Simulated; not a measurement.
# interstitial B in Si: molecular dynamics, part 2 of 3

Purpose: to see whether the interstitial stays in its void or moves on. The start is relaxed first. Runs: 200 steps of 4 fs under a Nosé-Hoover thermostat at 600 K; 300 steps of 1 fs under a Nosé-Hoover thermostat at 840 K. The host cell (diamond) has 16 atoms; the extra atom is the last.

DFT PBEsol, plane waves, PAW, scalar-relativistic, collinear spin.

## 4. Run 1

200 steps of 4 fs under a Nosé-Hoover thermostat at 600 K, from the relaxed start.

Contents of input.yaml:

```yaml
accuracy: low
crystal:
  lattice:
    - [0.0, 5.43, 5.43]
    - [5.43, 0.0, 5.43]
    - [5.43, 5.43, 0.0]
  atoms:
    - { symbol: Si, position: [0.01363134, -0.01007027, -0.00422563] }
    - { symbol: Si, position: [0.12631619, 0.12419973, 0.12471363] }
    - { symbol: Si, position: [-0.00558232, 0.00063737, 0.49710453] }
    - { symbol: Si, position: [0.11857866, 0.13366541, 0.61257149] }
    - { symbol: Si, position: [-0.00428877, 0.49664946, 0.00011125] }
    - { symbol: Si, position: [0.1233452, 0.60731419, 0.13403393] }
    - { symbol: Si, position: [-0.01225227, 0.50713709, 0.50667541] }
    - { symbol: Si, position: [0.11807475, 0.62783792, 0.62735879] }
    - { symbol: Si, position: [0.49871831, -0.003163, -0.00481198] }
    - { symbol: Si, position: [0.62998859, 0.11997153, 0.11480268] }
    - { symbol: Si, position: [0.49699533, 0.00635022, 0.49614635] }
    - { symbol: Si, position: [0.62113454, 0.1291034, 0.62169037] }
    - { symbol: Si, position: [0.49844639, 0.49828566, 0.00211987] }
    - { symbol: Si, position: [0.62257238, 0.62336024, 0.12540733] }
    - { symbol: Si, position: [0.49253466, 0.50341506, 0.49972768] }
    - { symbol: Si, position: [0.61376915, 0.6304115, 0.62626235] }
    - { symbol: B, position: [0.30032809, 0.25647911, 0.27218714] }
magnetization:
  spin_polarized: true
basis:
  ecutwfc: 420.0
kpoints:
  mp_grid: { grid: [2, 2, 2] }
hamiltonian:
  xc: pbesol
  pseudopotentials: { kind: paw, paw: { folder: soft_1 } }
scf:
  occupations: { method: fermi_dirac, width: 0.05 }
  lower_state_search: "off"
  max_iter: 50
md:
  timestep: 4
  n_steps: 200
  ensemble: nvt_nose_hoover
  temperature: 600.0
  initial_velocities: maxwell_boltzmann
  seed: 606973
  nose_hoover: { tau: 100.0, chain_length: 3 }
```

The run is started by

```sh
$ dft run input.yaml --threads 1 --pin off --max-ram 3072MiB --backend cpu --events-out ev --progress --plain --runs-dir out
```

Standard output, shortened:

```text
Warning: md: disabling space-group detection — thermal motion breaks the input geometry's symmetry, so no spatial operation reduces the k-mesh or symmetrises the density; time reversal is kept, so that k and −k are solved as one point where they differ and the mesh holds both, and exact [...]
Warning: <dir> the record states the generating functional pbe (its physics header spells it `PBE`), which answers neither for hamiltonian.xc's functional nor for the pbesol family's — results may be inconsistent (PPs are generated against a specific XC)
[...]
Warning: RAYON_NUM_THREADS=1 ignored (pool sized by the plan → 1); use --threads N
[...]
Pseudopotentials: kind: paw
[...]
Bands: 51, of which v1, the nominal top of the filled ones, is band 34 counted from 1 (33 counted from 0)
Symmetry: 1 space group operations
k-points: 8
[...]
SCF iter   1: F=—  HF=-10093.925360 eV  |F-HF|=—  |Δ(HF+E_count)|=         —  Δρ=2.30e-2 (↑2.30e-2 ↓2.30e-2)  dr2=7.00e0  dr2_m=0.00e0  M=0.000 μB ∫|m|=0.000 μB  β_m=0.30  ethr=3.10e-3  ⟨swp⟩=10.8  Hψ=2588  notcnv=0  defer=11
[...]
spin=Collinear: Resta preconditioning applied to the charge; magnetization (m = ρ↑ − ρ↓) channel mixes plain (no charge-response kernel on spin).
[...]
md step     0: t =     0.00 fs  T =   600.0 K  F+E_penalty+E_count = -10091.94511988 eV  E_kin = 1.240896 eV  conserved = -10090.70422389 eV  (12 SCF iters)
[...]
md step     1: t =     4.00 fs  T =   553.3 K  F+E_penalty+E_count = -10091.84533953 eV  E_kin = 1.144355 eV  conserved = -10090.70102008 eV  (7 SCF iters)
[...]
[...]
```

## 5. The output, continued: dynamics from the start

The log, continued, shortened:

```text
spin=Collinear: Resta preconditioning applied to the charge; magnetization (m = ρ↑ − ρ↓) channel mixes plain (no charge-response kernel on spin).
md step     2: t =     8.00 fs  T =   435.2 K  F+E_penalty+E_count = -10091.59299761 eV  E_kin = 0.900004 eV  conserved = -10090.69334710 eV  (6 SCF iters)
[...]
  atom   4  Si    -0.50601515     0.23260320    -0.19155529
  atom   5  Si    -0.06346514    -0.16895449     0.09240562
  atom   6  Si    -1.01179717     0.04722575     1.05231411
  atom   7  Si     0.43391136    -0.20263691    -0.81852988
  atom   8  Si     1.02523854     0.38110793    -0.84019239
[...]
--- MD trajectory: 200 steps, t = 0.0 → 800.0 fs ---
  final state: T = 516.8 K   F+E_penalty+E_count = -10090.95960371 eV   E_kin = 1.068891 eV
  conserved energy: peak-to-peak 3.963e-2 eV (2.331e-3 eV/atom) over 800.0 fs
```

Run time: 7.5 min. Hardware: 1 thread of AMD EPYC 9R45 (Zen 5), shared host; peak memory 0.71 GiB.

## 6. What the atoms did

The trajectory, every 8 steps (energies from step 0); msd is the mean square displacement from the start, the centre of mass held:

```
time (fs)  T (K)  potential energy change (meV/atom)  conserved energy change (meV/atom)  msd B (Å²)  msd Si (Å²)
      0.0    600                                 0.0                                0.00       0.000        0.000
     32.0    400                                26.1                                0.54       0.095        0.014
     64.0    291                                44.8                                0.75       0.506        0.034
     96.0    361                                44.3                                0.82       1.093        0.048
    128.0    258                                65.5                                1.34       1.620        0.052
    160.0    466                                47.2                                1.29       1.714        0.031
    192.0    379                                64.5                                1.28       1.819        0.033
    224.0    482                                59.1                                1.35       1.790        0.055
    256.0    561                                57.1                                1.30       2.093        0.085
    288.0    575                                63.3                                0.86       2.458        0.132
    320.0    560                                75.3                                1.59       1.711        0.184
    352.0    571                                82.4                                1.92       2.021        0.225
    384.0    605                                84.3                                1.45       1.495        0.279
    416.0    605                                92.0                                1.94       1.436        0.271
    448.0    754                                80.9                                1.81       2.626        0.221
    480.0    822                                75.5                                1.80       2.466        0.191
    512.0    744                                83.3                                1.93       2.093        0.177
    544.0    562                               100.1                                2.28       2.434        0.194
    576.0    648                                79.5                                1.91       2.471        0.229
    608.0    605                                75.4                                1.69       2.583        0.281
    640.0    404                                92.8                                1.93       3.349        0.331
    672.0    428                                86.8                                1.93       3.913        0.326
    704.0    663                                56.9                                1.84       2.753        0.279
    736.0    649                                55.3                                1.80       1.908        0.251
    768.0    529                                63.3                                1.58       1.813        0.251
    800.0    517                                58.0                                1.37       1.688        0.254
```

time (fs), T (K) and a bar:
```
      0.0        600 #################
     36.0        469 ########
     68.0        343 
    104.0        431 ######
    140.0        456 #######
    172.0        618 ##################
    208.0        561 ##############
    244.0        557 ##############
    280.0        424 #####
    312.0        679 ######################
    348.0        649 ####################
    384.0        605 #################
    416.0        605 #################
    452.0        728 #########################
    488.0        730 #########################
    520.0        800 ##############################
    556.0        752 ###########################
    592.0        463 ########
    628.0        427 #####
    660.0        417 #####
    696.0        637 ###################
    732.0        664 #####################
    764.0        619 ##################
    800.0        517 ###########
```

Pair distribution over the second half of the run:

```
r (Å)  g Si–Si  g Si–B
 0.68     0.00    0.00
 0.84     0.00    0.00
 1.00     0.00    0.00
 1.16     0.00    0.00
 1.32     0.00    0.00
 1.48     0.00    0.00
 1.64     0.00    0.00
 1.80     0.00    0.27
 1.96     0.00    3.79
 2.12     0.14    3.74
 2.28     2.98    1.03
 2.44     3.50    0.58
 2.60     0.54    0.47
 2.76     0.17    0.21
 2.92     0.12    0.36
 3.08     0.20    0.22
```

First peaks of g(r) that rise above 1 (not always the tallest), and, where a minimum follows, the mean number of second-named atoms round a first-named one up to the next minimum:

```
 pair  peak (Å)  height  minimum (Å)  neighbours
Si–Si      2.36     4.3            -           -
 Si–B      2.04     5.2         2.76         0.3
```

Maxima of the velocity power spectrum (cm⁻¹, relative height; resolution about 83 cm⁻¹): 100 (100), 380 (88), 480 (65).

## 7. Frames from the trajectory

Positions (Å) and forces (eV/Å):

```xyz
17
Lattice="0.000 5.430 5.430 5.430 0.000 5.430 5.430 5.430 0.000" Properties=species:S:1:pos:R:3:forces:R:3 pbc="T T T" time_fs=132.0 T=321 dE=0.9917
Si   -0.185   -0.050   -0.392   -0.249    0.257    1.148
Si    1.234    1.170    1.200   -0.056   -0.187    0.857
Si    2.628    2.583    0.012    0.747   -0.112   -0.043
Si    4.036    4.008    1.323    0.044   -0.082   -1.349
Si    2.629   -0.094    2.770   -0.165    1.403   -0.486
Si    3.905    1.581    3.924   -0.733   -0.925    0.309
Si    5.363    2.685    2.602    1.226    0.224    0.358
Si    6.784    3.973    4.099   -0.473   -0.385   -0.112
Si    0.064    2.726    2.775    0.520   -0.023   -0.383
Si    1.580    4.168    4.246   -1.383   -0.554   -0.695
Si    2.775    5.268    2.707    0.148    1.776   -0.407
Si    4.271    6.681    4.170   -0.613    0.005    0.197
Si    2.762    2.839    5.580    0.803   -0.980    0.316
Si    4.138    4.151    6.943    0.604   -0.041   -0.255
Si    5.659    5.384    5.572   -1.245   -0.802   -0.652
Si    6.875    6.776    6.813    0.679    0.404    1.059
B     1.949    3.318    2.158    0.145    0.022    0.137
17
Lattice="0.000 5.430 5.430 5.430 0.000 5.430 5.430 5.430 0.000" Properties=species:S:1:pos:R:3:forces:R:3 pbc="T T T" time_fs=268.0 T=594 dE=0.9545
Si    0.225   -0.195    0.111    0.607   -0.599   -0.332
Si    1.372    1.349    1.391    0.161   -0.883    0.962
Si    2.602    2.787    0.165    0.603    0.562   -0.439
Si    4.445    4.000    1.627   -1.754    0.322   -0.446
Si    2.901   -0.086    2.652   -0.772    0.821    0.696
Si    4.289    1.093    4.279   -1.739    0.515   -0.854
Si    5.460    2.638    3.015    1.369   -0.339    0.329
Si    6.890    4.191    4.149   -0.326   -0.249   -0.385
Si   -0.081    2.642    2.680   -0.514   -0.552    0.129
Si    1.500    3.957    3.761   -0.473    0.210    0.246
Si    2.542    5.734    2.552   -0.246    0.765   -0.483
Si    3.941    6.740    4.143    0.385    0.527   -0.118
Si    2.609    2.595    5.236    0.541   -0.724    0.087
Si    3.900    3.825    6.687    1.103    0.505    0.009
Si    5.315    5.363    5.468   -0.707   -1.127   -0.647
Si    6.437    6.971    6.555    0.867    0.522    1.516
B     2.391    3.948    1.833    0.896   -0.278   -0.270
17
Lattice="0.000 5.430 5.430 5.430 0.000 5.430 5.430 5.430 0.000" Properties=species:S:1:pos:R:3:forces:R:3 pbc="T T T" time_fs=400.0 T=533 dE=1.6591
Si    0.114   -0.405   -0.282    0.780    0.275    0.634
Si    1.315    1.139    1.232   -0.927   -0.143   -1.633
Si    2.521    2.957    0.397    0.533    0.903    0.653
Si    4.896    4.333    1.985    1.751    0.100   -0.592
Si    2.429   -0.119    2.692    1.681   -0.135    0.571
Si    3.986    1.023    4.117   -0.631    0.216    0.359
Si    5.558    2.188    2.940    0.565    0.241   -1.060
Si    6.678    3.938    4.039   -0.745   -0.185    0.886
Si   -0.026    2.427    2.574   -1.024    1.087    0.262
Si    1.620    3.666    3.666    0.587    0.155    0.805
Si    2.211    5.941    2.946   -0.220   -0.401   -1.002
Si    3.744    7.195    4.132    0.995   -0.603    0.461
Si    2.995    2.787    5.442   -1.137   -1.083   -0.476
Si    4.112    4.190    6.918    0.736   -0.130   -0.793
Si    5.209    5.516    5.120   -0.541   -0.461    0.512
Si    6.703    6.792    6.365    0.562    0.701    0.979
B     3.125    4.047    2.318   -2.966   -0.539   -0.567
17
Lattice="0.000 5.430 5.430 5.430 0.000 5.430 5.430 5.430 0.000" Properties=species:S:1:pos:R:3:forces:R:3 pbc="T T T" time_fs=532.0 T=681 dE=1.4883
Si    0.398   -0.068   -0.373   -1.001    1.168    1.211
Si    1.131    1.394    1.378    1.254   -0.754   -0.437
Si    2.550    2.945    0.232   -0.713   -0.123    0.002
Si    4.186    4.274    1.201    0.592   -0.314    0.477
Si    2.639   -0.148    2.402    0.166   -0.220    0.968
Si    4.230    1.068    3.847   -1.200    0.102   -0.950
Si    5.339    2.683    2.572    0.374    0.431    0.137
Si    6.659    4.101    4.074    0.674   -0.318   -1.146
Si   -0.139    2.668    2.829   -2.070   -0.898   -0.537
Si    1.451    3.780    3.898    1.673   -0.464   -0.109
Si    2.735    6.028    3.266   -0.809   -0.377   -0.357
Si    4.208    6.969    4.680    0.400    0.479   -0.206
Si    2.668    2.220    5.236    0.692    0.264   -0.378
Si    3.967    3.706    6.515   -0.507    0.376    1.504
Si    5.464    5.250    5.695   -0.445   -0.386   -0.960
Si    6.826    6.592    6.855    0.308    0.783    1.181
B     2.478    4.324    2.256    0.613    0.251   -0.400
17
Lattice="0.000 5.430 5.430 5.430 0.000 5.430 5.430 5.430 0.000" Properties=species:S:1:pos:R:3:forces:R:3 pbc="T T T" time_fs=668.0 T=407 dE=1.5225
Si    0.154   -0.026   -0.674    0.713   -1.265    0.573
Si    1.203    0.791    1.299   -0.280    0.784    0.050
Si    2.272    2.809    0.438    0.053   -0.180    0.177
Si    4.355    4.148    1.096    0.118   -0.299   -0.087
Si    2.809   -0.101    2.796   -1.147    0.692    0.617
Si    4.149    1.488    3.852   -0.983    0.691    0.541
Si    5.639    2.657    2.555   -0.127    0.269   -1.099
Si    6.779    3.975    4.089   -0.095    0.407    0.227
Si   -0.469    2.025    2.649   -0.284    0.297    0.009
Si    1.242    3.616    3.379    0.259    1.218    0.374
Si    2.725    6.068    3.370    0.138   -0.591   -0.008
Si    4.309    7.216    4.975   -0.084    0.044   -0.167
Si    2.571    2.868    5.289    0.942   -0.393   -1.357
Si    3.897    3.900    6.955    1.660   -0.976   -1.222
Si    5.529    5.229    5.707   -0.119    0.368    0.213
Si    7.200    6.720    6.734   -1.270   -0.876    0.426
B     2.346    4.530    1.730    0.505   -0.188    0.734
17
Lattice="0.000 5.430 5.430 5.430 0.000 5.430 5.430 5.430 0.000" Properties=species:S:1:pos:R:3:forces:R:3 pbc="T T T" time_fs=800.0 T=517 dE=0.9855
Si    0.271   -0.146   -0.239    0.346   -0.334    0.168
Si    0.928    1.374    1.514    0.380   -0.565   -0.507
Si    2.122    3.084    0.369    0.399   -0.905   -0.151
Si    4.583    3.587    1.024   -0.506    0.233   -0.192
Si    2.478   -0.133    2.535   -0.064   -0.169    0.092
Si    4.214    0.922    3.748   -1.012    0.047    1.052
Si    5.484    2.568    2.854    0.434   -0.203   -0.819
Si    6.413    4.207    4.128    1.025    0.381   -0.840
Si   -0.224    2.917    2.884    0.729   -0.025    0.194
Si    1.866    3.716    3.914   -0.900    0.031   -0.420
Si    3.044    5.719    2.818    0.156    0.528   -0.007
Si    3.895    7.294    4.517   -0.396    0.027    0.535
Si    2.986    2.254    5.404    0.157    0.218   -0.434
Si    4.031    3.999    6.595   -0.939   -0.297    0.863
Si    5.217    5.595    5.479    0.117    0.882    0.414
Si    6.879    6.646    6.848   -0.297    0.110    0.037
B     2.804    3.955    2.040    0.371    0.042    0.013
```

Reading of run 1. Against a set 600 K the second half averages 612 K with a spread of 129 K (in equilibrium 17 atoms would scatter by about 122 K, over a far longer run). The conserved energy strays from its start by at most 2.33 meV/atom, 3.5 % of the mean kinetic energy, fair for a step of 4 fs. The atom that moves most swings out by 2.00 Å (the median distance to the nearest neighbour, bonds to H left out, is 2.34 Å), and none ends a neighbour distance from its start. The interstitial B17 strays up to 2.04 Å from where this run began and ends 1.33 Å from it (the host's drift taken out).

## 8. Run 2

300 steps of 1 fs under a Nosé-Hoover thermostat at 840 K, starting from the last frame of an earlier run, with new velocities.

Contents of input.yaml:

```yaml
accuracy: low
crystal:
  lattice:
    - [0.0, 5.43, 5.43]
    - [5.43, 0.0, 5.43]
    - [5.43, 5.43, 0.0]
  atoms:
    - { symbol: Si, position: [-0.06040088, 0.01636606, 0.03354825] }
    - { symbol: Si, position: [0.18042744, 0.09843573, 0.07253656] }
    - { symbol: Si, position: [0.12258459, -0.05459906, 0.44530472] }
    - { symbol: Si, position: [0.00254025, 0.18598634, 0.6581166] }
    - { symbol: Si, position: [-0.00702206, 0.47383878, -0.0174296] }
    - { symbol: Si, position: [0.04202487, 0.64825838, 0.12782339] }
    - { symbol: Si, position: [-0.00570649, 0.53128973, 0.47869812] }
    - { symbol: Si, position: [0.17700298, 0.58325177, 0.59777386] }
    - { symbol: Si, position: [0.55480459, -0.02368858, -0.01751106] }
    - { symbol: Si, position: [0.53071939, 0.19016294, 0.15355771] }
    - { symbol: Si, position: [0.50577322, 0.01315616, 0.5474852] }
    - { symbol: Si, position: [0.72895686, 0.10293069, 0.6143823] }
    - { symbol: Si, position: [0.43018589, 0.56498968, -0.01513091] }
    - { symbol: Si, position: [0.60432079, 0.61020439, 0.13210824] }
    - { symbol: Si, position: [0.53928294, 0.46967733, 0.49105852] }
    - { symbol: Si, position: [0.60900681, 0.65205531, 0.61488118] }
    - { symbol: B, position: [0.29378346, 0.08186331, 0.43452665], spin: 1.0 }
magnetization:
  spin_polarized: true
basis:
  ecutwfc: 420.0
kpoints:
  mp_grid: { grid: [2, 2, 2] }
hamiltonian:
  xc: pbesol
  pseudopotentials: { kind: paw, paw: { folder: soft_1 } }
scf:
  occupations: { method: fermi_dirac, width: 0.05 }
  lower_state_search: "off"
md:
  timestep: 1
  n_steps: 300
  ensemble: nvt_nose_hoover
  temperature: 840.0
  initial_velocities: maxwell_boltzmann
  seed: 39326
  nose_hoover: { tau: 50.0, chain_length: 3 }
```

The run is started by

```sh
$ dft run input.yaml --threads 1 --pin off --max-ram 3072MiB --backend cpu --events-out ev --progress --plain --runs-dir out
```

Standard output, shortened:

```text
Warning: md: disabling space-group detection — thermal motion breaks the input geometry's symmetry, so no spatial operation reduces the k-mesh or symmetrises the density; time reversal is kept, so that k and −k are solved as one point where they differ and the mesh holds both, and exact [...]
Warning: <dir> the record states the generating functional pbe (its physics header spells it `PBE`), which answers neither for hamiltonian.xc's functional nor for the pbesol family's — results may be inconsistent (PPs are generated against a specific XC)
[...]
Warning: RAYON_NUM_THREADS=1 ignored (pool sized by the plan → 1); use --threads N
[...]
[... 3 set-up lines as earlier in the session ...]
[...]
WARN: the starting moments were not kept: the SCF closed with an absolute magnetisation of 2.1e-5 μB, where they sum to 1 μB in size (1 site). That is at most 0.1 of that sum. Measured as dr2_m measures the in/out step, that magnetisation stands 1.4e-11 eV from none, at or under the [...]
md step     0: t =     0.00 fs  T =   840.0 K  F+E_penalty+E_count = -10090.95960372 eV  E_kin = 1.737254 eV  conserved = -10089.22234934 eV  (14 SCF iters)
[...]
Starting moments: Σ|m| = 1 μB on 1 of 17 sites; this step starts from the density that it was given
[...]
SCF iter   1: F=—  HF=-10090.970910 eV  |F-HF|=—  |Δ(HF+E_count)|=         —  Δρ=4.32e-4 (↑4.06e-4 ↓4.32e-4)  dr2=3.09e-3  dr2_m=9.24e-6  M=-0.000 μB ∫|m|=0.002 μB  β_m=0.30  ethr=3.62e-6  ⟨swp⟩=4.7  Hψ=4144  notcnv=0  defer=3
[...]
spin=Collinear: Resta preconditioning applied to the charge; magnetization (m = ρ↑ − ρ↓) channel mixes plain (no charge-response kernel on spin).
```

## 9. The log goes on: dynamics from the last frame of the run before

Output, continued, shortened:

```text
SCF iter   2: F=—  HF=-10090.970440 eV  |F-HF|=—  |Δ(HF+E_count)|=   4.69e-4  Δρ=3.00e-4 (↑2.81e-4 ↓3.00e-4)  dr2=1.27e-3  dr2_m=5.24e-6  M=-0.000 μB ∫|m|=0.002 μB  β_m=0.58  ethr=3.62e-6  ⟨swp⟩=1.5  Hψ=824  notcnv=0
[...]
md step     1: t =     1.00 fs  T =   845.1 K  F+E_penalty+E_count = -10090.97009768 eV  E_kin = 1.747730 eV  conserved = -10089.22236644 eV  (7 SCF iters)
[...]
  atom   4  Si    -0.57763204    -0.18274388    -0.03029345
  atom   5  Si     0.60977915    -0.82248858    -0.03740008
  atom   6  Si     0.86814490     1.43784057     1.01189459
  atom   7  Si     0.82327372    -1.06044508     1.29632747
  atom   8  Si    -0.24655227    -1.60980698    -0.79155915
[...]
--- MD trajectory: 300 steps, t = 0.0 → 300.0 fs ---
  final state: T = 889.8 K   F+E_penalty+E_count = -10090.36854331 eV   E_kin = 1.840335 eV
  conserved energy: peak-to-peak 1.849e-3 eV (1.088e-4 eV/atom) over 300.0 fs
```

Wall time 22 min (1 thread of AMD EPYC 9R45 (Zen 5), shared host); peak memory 0.8 GiB.

(Continued in part 3 of 3.)
